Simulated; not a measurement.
# Mg7Ti9N16: relaxing cell and atoms, part 2 of 3

The task, for Mg7Ti9N16: 3 runs in a chain (relaxing cell and atoms).

DFT PBE, scalar-relativistic, plane waves, PAW. Earlier steps stand in the parts before.

## (3) Relaxing cell and atoms

It takes the final geometry of step 2: the cell is strained.

Input file input.yaml:

```yaml
crystal:
  lattice:
    - [8.5086669994, 0.0, 0.0]
    - [0.0, 8.5086669994, 0.0]
    - [0.0, 0.0, 4.3023179259]
  atoms:
    - { symbol: Mg, position: [0.0034258131, 0.0019634572, 0.0] }
    - { symbol: Mg, position: [0.0082566238, 0.2488484715, 0.5] }
    - { symbol: Mg, position: [0.2460579658, 0.0017308216, 0.5] }
    - { symbol: Mg, position: [0.2479863063, 0.2507014472, 0.0] }
    - { symbol: Ti, position: [0.0068671153, 0.4981704722, 0.0] }
    - { symbol: Ti, position: [0.0012149661, 0.7527542178, 0.5] }
    - { symbol: Mg, position: [0.2514170931, 0.4983181635, 0.5] }
    - { symbol: Ti, position: [0.249707995, 0.7496322243, 0.0] }
    - { symbol: Ti, position: [0.4921855073, 0.0008941733, 0.0] }
    - { symbol: Ti, position: [0.4861417162, 0.2475748917, 0.5] }
    - { symbol: Ti, position: [0.7570850177, 0.0018938584, 0.5] }
    - { symbol: Ti, position: [0.7573242221, 0.2498974475, 0.0] }
    - { symbol: Mg, position: [0.4961725238, 0.4989204638, 0.0] }
    - { symbol: Ti, position: [0.4992162284, 0.7480588488, 0.5] }
    - { symbol: Ti, position: [0.7470386841, 0.4965109354, 0.5] }
    - { symbol: Mg, position: [0.7495994973, 0.7500032059, 0.0] }
    - { symbol: "N", position: [0.2608648553, -0.009862795, 0.0] }
    - { symbol: "N", position: [0.2649586422, 0.250451997, 0.5] }
    - { symbol: "N", position: [0.5065327707, -7.02803e-05, 0.5] }
    - { symbol: "N", position: [0.5074194141, 0.2435799353, 0.0] }
    - { symbol: "N", position: [0.2378014014, 0.510037155, 0.0] }
    - { symbol: "N", position: [0.2498933726, 0.7501408864, 0.5] }
    - { symbol: "N", position: [0.5100964113, 0.5039672108, 0.5] }
    - { symbol: "N", position: [0.4948976994, 0.7551939975, 0.0] }
    - { symbol: "N", position: [0.7432248046, 0.0058325941, 0.0] }
    - { symbol: "N", position: [0.7472418765, 0.2501007499, 0.5] }
    - { symbol: "N", position: [-0.0116605135, -0.010874122, 0.5] }
    - { symbol: "N", position: [-0.0089286277, 0.2590363826, 0.0] }
    - { symbol: "N", position: [0.7553550745, 0.4942782238, 0.0] }
    - { symbol: "N", position: [0.747646741, 0.7506877579, 0.5] }
    - { symbol: "N", position: [-0.0090961475, 0.5085521179, 0.5] }
    - { symbol: "N", position: [0.0040549497, 0.7430750892, 0.0] }
scf:
  occupations: { method: methfessel_paxton, width: 0.1 }
output:
  forces: true
  stress: true
  eigenvalues: true
kpoints:
  mp_grid: { grid: [4, 4, 8] }
hamiltonian:
  xc: pbe
relax:
  f_tol: 0.01
  adjacent_minimum: "off"
  cell: { stress_tol: 0.05, fix: [a, b, angles] }
```

The run is started by

```console
> dft run input.yaml --threads 4 --pin off --max-ram 14336MiB --backend cpu --events-out ev --progress --plain --runs-dir out
```

What it wrote:

```text
Warning: RAYON_NUM_THREADS=4 ignored (pool sized by the plan → 4); use --threads N
Engine: dft, x86_64-unknown-linux-gnu
Pseudopotentials: kind: paw
Pseudopotential: Mg, paw, valence charge 10, recommended cutoff 420 eV (normal), Mg.paw
Pseudopotential: Ti, paw, valence charge 12, recommended cutoff 420 eV (normal), Ti.paw
Pseudopotential: N, paw, valence charge 5, recommended cutoff 420 eV (normal), N.paw
Functional definition: PBE
  parameter kappa = 0.804
  parameter beta = 0.06672455060314922
  exchange = pbe_x(kappa = kappa, mu = beta*pi^2/3)
  correlation = pbe_c(beta = beta)
Crystal: 32 atoms, lattice volume = 311.477 Å³
Basis set: ecut = 420 eV, 6103 PW (Γ), exchange–correlation on 120×120×60 points (8 copies of the dense FFT grid, shifted against one another)
Bands: 161, of which v1, the nominal top of the filled ones, is band 129 counted from 1 (128 counted from 0)
Symmetry: 2 space group operations
Space group: Pm (ITA 6), of the structure as read, at distance tolerance 6.8e-5 Å
k-points: 50 of 128 (time reversal used)
Non-local potential: Mg, projectors of the file, l = 0: 3, l = 1: 2, l = 2: 1
Non-local potential: Ti, projectors of the file, l = 0: 3, l = 1: 2, l = 2: 3, l = 3: 1
Non-local potential: N, projectors of the file, l = 0: 2, l = 1: 2, l = 2: 1
PAW form: soft (Blöchl's): semilocal exchange-correlation on the pseudo side does not see the compensation charge
PAW one-centre angular grid: Mg, 110 points (default); XC on 64 Gauss nodes
PAW one-centre angular grid: Ti, 590 points (default); XC on 64 Gauss nodes
PAW one-centre angular grid: N, 110 points (default); XC on 64 Gauss nodes
Initial density: superposition of atomic densities (neutral atoms: chi_scale 0, normalization atom), corrected by the library's trained network
Initial wavefunctions: pseudopotential atomic-orbital guess
Functional: x = pbe(κ = 0.804, μ = 0.2195149727645171), c = pbe(β = 0.06672455060314922)
SCF iter   1: F=—  HF=-42150.755520 eV  |F-HF|=—  |Δ(HF+E_count)|=         —  Δρ=6.22e-3  dr2=2.31e-1  ethr=1.77e-3  ⟨swp⟩=5.5  Hψ=29898  notcnv=0  defer=2
preconditioner: auto → Kerker (q_TF=auto, 2.644 Å⁻¹)  [metal: Δε(μ)=0.004 eV  Ē_g=8.460 eV  σ=0.100 eV  W_gap=0.03  n_scr=86 (ndim 8)  ℏωp=24.0 eV  f_vac=0.000  D(μ)=5.01/eV (n_scr^D=30)]
SCF iter   2: F=—  HF=-42150.731124 eV  |F-HF|=—  |Δ(HF+E_count)|=   2.44e-2  S|Δr|=    0.00e0  Δρ=3.24e-3  dr2=8.82e-2  ethr=8.94e-5  ⟨swp⟩=1.0  Hψ=9300  notcnv=0  defer=4
SCF iter   3: F=—  HF=-42150.719497 eV  |F-HF|=—  |Δ(HF+E_count)|=   1.16e-2  S|Δr|=    0.00e0  Δρ=6.81e-4  dr2=6.91e-3  ethr=3.42e-5  ⟨swp⟩=2.0  Hψ=9233  notcnv=0  defer=4
SCF iter   4: F=—  HF=-42150.718195 eV  |F-HF|=—  |Δ(HF+E_count)|=   1.30e-3  S|Δr|=    0.00e0  Δρ=3.24e-4  dr2=1.35e-3  ethr=2.68e-6  ⟨swp⟩=2.0  Hψ=12480  notcnv=0  defer=4
SCF iter   5: F=—  HF=-42150.717862 eV  |F-HF|=—  |Δ(HF+E_count)|=   3.33e-4  S|Δr|=    0.00e0  Δρ=1.26e-4  dr2=1.97e-4  ethr=5.25e-7  ⟨swp⟩=2.0  Hψ=13285  notcnv=0  defer=4
SCF iter   6: F=—  HF=-42150.717816 eV  |F-HF|=—  |Δ(HF+E_count)|=   4.62e-5  S|Δr|=    0.00e0  Δρ=3.74e-5  dr2=1.66e-5  ethr=7.65e-8  ⟨swp⟩=2.0  Hψ=9287  notcnv=0  defer=4
SCF iter   7: F=—  HF=-42150.714960 eV  |F-HF|=—  |Δ(HF+E_count)|=   2.86e-3  S|Δr|=    0.00e0  Δρ=2.15e-5  dr2=4.85e-6  ethr=6.45e-9  ⟨swp⟩=2.0  Hψ=14488  notcnv=0  defer=32
SCF iter   8: F=—  HF=-42150.714960 eV  |F-HF|=—  |Δ(HF+E_count)|=   4.20e-7  S|Δr|=    0.00e0  Δρ=9.36e-6  dr2=8.50e-7  ethr=1.88e-9  ⟨swp⟩=2.0  Hψ=9299  notcnv=0  defer=33
SCF iter   9: F=—  HF=-42150.714959 eV  |F-HF|=—  |Δ(HF+E_count)|=   1.25e-7  S|Δr|=    0.00e0  Δρ=4.37e-6  dr2=1.61e-7  ethr=3.29e-10  ⟨swp⟩=2.0  Hψ=12485  notcnv=0  defer=33
SCF iter  10: F=-42150.714959 eV  HF=-42150.714959 eV  |F-HF|=1.39e-8  |Δ(HF+E_count)|=   1.34e-8  S|Δr|=    0.00e0  Δρ=1.25e-6  dr2=1.65e-8  ethr=3.88e-11  ⟨swp⟩=7.7  Hψ=29905  notcnv=0
SCF 1 converged in 10 iterations: F = -42150.714959 eV  dr2 = 1.65e-8
relax step   1: F+E_penalty+E_count = -42150.71495939 eV  Δ(F+E_penalty+E_count) = +0.000e0 eV  max|allowed force component| = 1.891e-1 eV/Å  Δτ_max = 0.0000 Å  P = +2.396 GPa  Ω = 311.477 Å³  fix = [a, b, alpha, beta, gamma]  reactions: a +4.635, b +4.114 GPa; gamma +1.406 GPa/rad  (10 SCF iters, dr2 threshold 1.00e-7 eV, accepted)
[... 12 lines left out ...]
relax step   2: F+E_penalty+E_count = -42150.72452944 eV  Δ(F+E_penalty+E_count) = -9.570e-3 eV  max|allowed force component| = 7.987e-2 eV/Å  Δτ_max = 0.0045 Å  P = +2.631 GPa  Ω = 310.941 Å³  energy of the carried Pulay correction = +1.558e-3 eV  fix = [a, b, alpha, beta, gamma]  reactions: a +4.578, b +4.182 GPa; gamma +1.383 GPa/rad  (5 SCF iters, dr2 threshold 3.20e-6 eV, accepted)
[... 11 lines left out ...]
relax step   3: F+E_penalty+E_count = -42150.72928782 eV  Δ(F+E_penalty+E_count) = -4.758e-3 eV  max|allowed force component| = 2.074e-2 eV/Å  Δτ_max = 0.0043 Å  P = +3.027 GPa  Ω = 310.245 Å³  energy of the carried Pulay correction = +3.584e-3 eV  fix = [a, b, alpha, beta, gamma]  reactions: a +4.701, b +4.361 GPa; gamma +1.382 GPa/rad  (6 SCF iters, dr2 threshold 1.88e-6 eV, accepted)
[... 10 lines left out ...]
relax step   4: F+E_penalty+E_count = -42150.72943970 eV  Δ(F+E_penalty+E_count) = -1.519e-4 eV  max|allowed force component| = 1.831e-2 eV/Å  Δτ_max = 0.0012 Å  P = +3.031 GPa  Ω = 310.233 Å³  energy of the carried Pulay correction = +3.618e-3 eV  fix = [a, b, alpha, beta, gamma]  reactions: a +4.704, b +4.358 GPa; gamma +1.383 GPa/rad  (6 SCF iters, dr2 threshold 2.69e-8 eV, accepted)
[... 9 lines left out ...]
relax step   5: F+E_penalty+E_count = -42150.72947086 eV  Δ(F+E_penalty+E_count) = -3.116e-5 eV  max|allowed force component| = 8.410e-3 eV/Å  Δτ_max = 0.0015 Å  P = +3.016 GPa  Ω = 310.245 Å³  energy of the carried Pulay correction = +3.583e-3 eV  fix = [a, b, alpha, beta, gamma]  reactions: a +4.697, b +4.343 GPa; gamma +1.385 GPa/rad  (6 SCF iters, dr2 threshold 2.10e-8 eV, accepted)
[... 10 lines left out ...]
relax step   6: F+E_penalty+E_count = -42150.72616420 eV  Δ(F+E_penalty+E_count) = +3.307e-3 eV  max|allowed force component| = 8.415e-3 eV/Å  Δτ_max = 0.0000 Å  P = +2.999 GPa  Ω = 310.245 Å³  fix = [a, b, alpha, beta, gamma]  reactions: a +4.690, b +4.333 GPa; gamma +1.384 GPa/rad  stress off target by 2.60e-2 GPa on what of the cell is left free  SCF on the basis re-selected at this cell (its energy is not comparable with the rows above)  (6 SCF iters)
basis re-selected at this cell: Δ(F+E_penalty+E_count) = +3.307e-3 eV, ΔP = -0.017 GPa vs the last step (what re-selecting the basis moved, of the pressure what is left beyond the Pulay correction that the steps carried, after the strain that the cell walked since its last selection, with what the two solves' SCF thresholds leave and, on support functions, any second-order correction that the steps lacked; it is no measure of the basis error at this ecutwfc). This SCF's stress stands 2.60e-2 GPa from its target on what of the cell is left free (relax.cell.stress_tol is 5.00e-2 GPa) and its largest allowed force component is 8.41e-3 eV/Å (relax.f_tol is 1.00e-2 eV/Å): within both
SCF converged after 6 iterations
Stability not checked: this state was not tested for a lower state beside it, because cold or Methfessel-Paxton smearing, or corrected tetrahedra, fill the levels in a way that the test cannot read (fill_not_monotonic; see scf.lower_state_search)
Free energy (F): -42150.726164 eV
Harris-Foulkes:  -42150.726164 eV  (|F-HF|=2.04e-10)
Internal energy: -42150.727056 eV  (E = F + TS)
E sigma→0 (E₀):  -42150.726387 eV
Entropy (-TS):   0.000892 eV (0.028 meV/atom)
Fermi energy:    13.624773 eV
--- Per-component energies (eV) ---
  E_band       = -2975.953253
  E_kinetic    = 5114.504506
  E_local      = -17977.518389  (includes V_loc(G=0)·N_el)
  E_nonlocal   = 1429.828047
  E_hartree    = 6541.797027
  E_xc         = -2075.358438
  E_vxc        = -2627.276344  (∫ρ·V_xc dr)
  E_paw        = -13487.483044  (= ΣΔE_a)
  E_vpaw       = -1999.087674  (= ΣTr[D̂ρ^β])
  E_aug_tail   = 0.002426  (compensation charges beyond the density's cutoff)
  E_ewald      = -21696.499190
  E_smearing   = 0.000892  (= −TS)
  E_closure    = 0.000000  (closes the sum)
  Σ components = -42150.726164   (vs F -42150.726164, Δ=0.00e0)
--- Forces (eV/Å), atoms counted from 1 ---
  atom   1  Mg    -0.00165666    -0.00091680     0.00000000
  atom   2  Mg    -0.00195377    -0.00050310     0.00000000
  atom   3  Mg     0.00345132     0.00178620     0.00000000
  atom   4  Mg     0.00274868    -0.00074853     0.00000000
  atom   5  Ti    -0.00127929    -0.00430933     0.00000000
  atom   6  Ti    -0.00123485     0.00806485     0.00000000
  atom   7  Mg    -0.00060194    -0.00082653     0.00000000
  atom   8  Ti    -0.00250047    -0.00206102     0.00000000
  atom   9  Ti    -0.00264860    -0.00565802     0.00000000
  atom  10  Ti    -0.00164938     0.00841488     0.00000000
  atom  11  Ti    -0.00224729     0.00076842     0.00000000
  atom  12  Ti    -0.00328290     0.00027853     0.00000000
  atom  13  Mg     0.00101047     0.00156989     0.00000000
  atom  14  Ti    -0.00311204     0.00187250     0.00000000
  atom  15  Ti     0.00382300     0.00589833     0.00000000
  atom  16  Mg    -0.00015668     0.00005853     0.00000000
  atom  17  N      0.00055171     0.00195639     0.00000000
  atom  18  N      0.00087320    -0.00269395     0.00000000
  atom  19  N      0.00247701    -0.00153322     0.00000000
  atom  20  N      0.00185859    -0.00317077     0.00000000
  atom  21  N      0.00090312     0.00127668     0.00000000
  atom  22  N      0.00035529    -0.00140023     0.00000000
  atom  23  N     -0.00153758    -0.00235178     0.00000000
  atom  24  N      0.00097721    -0.00205018     0.00000000
  atom  25  N      0.00040349     0.00286759     0.00000000
  atom  26  N     -0.00130225    -0.00375900     0.00000000
  atom  27  N      0.00144152    -0.00115346     0.00000000
  atom  28  N      0.00298530     0.00071043     0.00000000
  atom  29  N      0.00187403     0.00066581     0.00000000
  atom  30  N     -0.00043824    -0.00377802     0.00000000
  atom  31  N     -0.00295466     0.00037616     0.00000000
  atom  32  N      0.00276664     0.00035025     0.00000000
  max |Σ_I F_I| component: 5.60e-5 eV/Å
--- Stress (GPa, compression-positive) ---
        4.689969      -1.384476       0.000000
       -1.384476       4.332741       0.000000
        0.000000       0.000000      -0.025957
  P = ⅓ Tr σ = 2.9989 GPa (29.989 kbar)
--- Band table (eV; the first three rows and the last of 50) ---
  k-point 0: bands = ["-61.0937", "-61.0764", "-61.0644", "-61.0314", "-60.8558", "-60.8395", "-60.8244", "-44.2175", "-44.2009", "-44.1609", "-44.1440", "-44.0481", "-44.0325", "-44.0091", "-43.9659", "-43.9584", "-27.8641", "-27.8578", "-27.8541", "-27.8527", "-27.8399", "-27.8337", "-27.8284", "-27.8233", "-27.8232", "-27.7985", "-27.7918", "-27.7883", "-27.6403", "-27.6176", "-27.6125", "-27.6102", "-27.6070", "-27.5983", "-27.5898", "-27.5765", "-27.5724", "-20.6037", "-20.5951", "-20.5571", "-20.5366", "-20.5267", "-20.4895", "-20.4643", "-20.4544", "-20.4441", "-20.4375", "-20.4250", "-20.4165", "-20.3735", "-20.3369", "-20.3256", "-20.3196", "-20.3012", "-20.2985", "-20.2910", "-20.2780", "-20.2532", "-20.2328", "-20.2253", "-20.2062", "-20.1943", "-20.1886", "-20.1270", "-2.5158", "-1.5024", "-1.4881", "-1.2639", "-1.2045", "-0.9025", "-0.8551", "-0.6751", "-0.6132", "-0.4927", "-0.3968", "-0.3743", "-0.2573", "-0.0840", "0.0789", "0.2888", "7.7312", "7.7796", "7.9201", "8.0953", "8.2413", "8.3107", "8.3495", "8.4390", "8.5962", "8.6564", "8.7666", "8.8257", "8.8337", "8.8544", "8.9125", "8.9428", "8.9653", "9.1993", "9.2682", "9.3246", "9.4107", "9.5148", "9.5292", "9.6540", "9.7647", "9.9451", "9.9901", "10.0311", "10.2482", "10.6353", "10.9053", "11.0159", "11.1180", "11.1394", "11.1949", "11.2331", "11.2434", "11.3182", "11.3707", "11.4038", "11.4259", "11.4570", "11.4907", "11.6791", "11.9640", "12.4033", "12.6592", "12.7066", "12.7417", "12.8812", "13.2792", "13.3102", "13.7202", "13.8684", "14.2363", "14.6206", "14.6724", "15.0326", "15.1095", "15.1891", "15.2808", "15.3013", "15.3768", "15.4117", "15.4418", "15.5052", "15.5630", "15.6251", "15.6926", "15.6997", "15.7874", "15.8648", "15.8808", "15.9110", "15.9545", "15.9795", "16.0140", "16.0522", "16.3488", "16.4292", "16.5456"]
[... 3 lines left out ...]
--- Relaxed structure (5 steps of the walk, 5 accepted, 1 SCFs on fresh bases) ---
  F+E_penalty+E_count = -42150.72616420 eV   max|allowed force component| = 8.415e-3 eV/Å   (the final SCF, on the basis selected at the relaxed cell)
  cell:  # Å, volume = 310.2453 Å³
    - [8.5086669994, 0.0, 0.0]
    - [0.0, 8.5086669994, 0.0]
    - [0.0, 0.0, 4.28530856711685]
  atoms:
    - { symbol: Mg, position: [0.0034318705245734975, 0.002033072799302927, 0.0] }
    - { symbol: Mg, position: [0.00831356569142853, 0.24862225846428948, 0.4999999999999999] }
    - { symbol: Mg, position: [0.2459715262870755, 0.0019455784968782383, 0.4999999999999999] }
    - { symbol: Mg, position: [0.24800501735380145, 0.2506078664480561, 0.0] }
    - { symbol: Ti, position: [0.006706995348674763, 0.49787572435993405, 0.0] }
    - { symbol: Ti, position: [0.0013510033662706446, 0.7527822788123049, 0.4999999999999999] }
    - { symbol: Mg, position: [0.2511557215202619, 0.4981745899112901, 0.4999999999999999] }
    - { symbol: Ti, position: [0.2497158858462219, 0.7496872613273133, 0.0] }
    - { symbol: Ti, position: [0.4924592494070633, 0.0009518015917663667, 0.0] }
    - { symbol: Ti, position: [0.4863692744483464, 0.24821380799937365, 0.4999999999999999] }
    - { symbol: Ti, position: [0.756875998149178, 0.0018194580971766074, 0.4999999999999999] }
    - { symbol: Ti, position: [0.7570159475971151, 0.24985804592923205, 0.0] }
    - { symbol: Mg, position: [0.4961116271427621, 0.49901460215382726, 0.0] }
    - { symbol: Ti, position: [0.49908280671851785, 0.7480115628907349, 0.4999999999999999] }
    - { symbol: Ti, position: [0.7473336826550745, 0.4967824290125352, 0.4999999999999999] }
    - { symbol: Mg, position: [0.7496846651852309, 0.750004306328777, 0.0] }
    - { symbol: N, position: [0.26026347441368247, -0.009363781714829279, 0.0] }
    - { symbol: N, position: [0.2641694930685208, 0.2504361018054112, 0.4999999999999999] }
    - { symbol: N, position: [0.5062336027316467, -0.00020452397838712717, 0.4999999999999999] }
    - { symbol: N, position: [0.5071388660382582, 0.2441154472118773, 0.0] }
    - { symbol: N, position: [0.23853663616777038, 0.5095995477092042, 0.0] }
    - { symbol: N, position: [0.24996941850632753, 0.7501640582081007, 0.4999999999999999] }
    - { symbol: N, position: [0.5094961812812304, 0.5035860670180846, 0.4999999999999999] }
    - { symbol: N, position: [0.49529814290842633, 0.7549193199574222, 0.0] }
    - { symbol: N, position: [0.7434381076096991, 0.005368026005164481, 0.0] }
    - { symbol: N, position: [0.7473261894499917, 0.25007697687902575, 0.4999999999999999] }
    - { symbol: N, position: [-0.011062534939356146, -0.01028631466652462, 0.4999999999999999] }
    - { symbol: N, position: [-0.00857456819677064, 0.25852993779507233, 0.0] }
    - { symbol: N, position: [0.7550815028583903, 0.49474142456558406, 0.0] }
    - { symbol: N, position: [0.7479121611937061, 0.7505508091364157, 0.4999999999999999] }
    - { symbol: N, position: [-0.008576743118141892, 0.5079215961294715, 0.4999999999999999] }
    - { symbol: N, position: [0.0037652327850206907, 0.7434606635161131, 0.0] }
```

Run time: 11 min. Hardware: 4 threads of Intel Xeon Platinum 8259CL at 2.50GHz (Skylake/Cascade Lake), shared host; peak memory 2.6 GiB.

Relaxation path:

| step | E - E(step 1) (eV/cell) | largest force component (eV/Å) | pressure (GPa) | volume (Å³) |
| --- | --- | --- | --- | --- |
| 1 | 0.0000 | 0.1891 | 2.40 | 311.48 |
| 2 | -0.0096 | 0.0799 | 2.63 | 310.94 |
| 3 | -0.0143 | 0.0207 | 3.03 | 310.24 |
| 4 | -0.0145 | 0.0183 | 3.03 | 310.23 |
| 5 | -0.0145 | 0.0084 | 3.02 | 310.25 |
| 6 | -0.0112 | 0.0084 | 3.00 | 310.25 |

Step 1 is the start. Step 6 repeats the geometry before it on a plane-wave basis chosen anew for that cell, so its energy need not be comparable with the rows above.

|  | before | after | change |
| --- | --- | --- | --- |
| a (Å) | 8.509 | 8.509 | 0.0 % |
| b (Å) | 8.509 | 8.509 | 0.0 % |
| c (Å) | 4.302 | 4.285 | -0.4 % |
| volume (Å³/atom) | 9.73 | 9.70 | -0.4 % |
| shortest distance (Å) | 1.882 | 1.891 | +0.5 % |
| space group (0.01 Å) | Pm | Pm | same |

Forces and stress were held to the start's 2 operations: a distortion of lower symmetry was not tested.

(Part 2 of 3 ends here.)
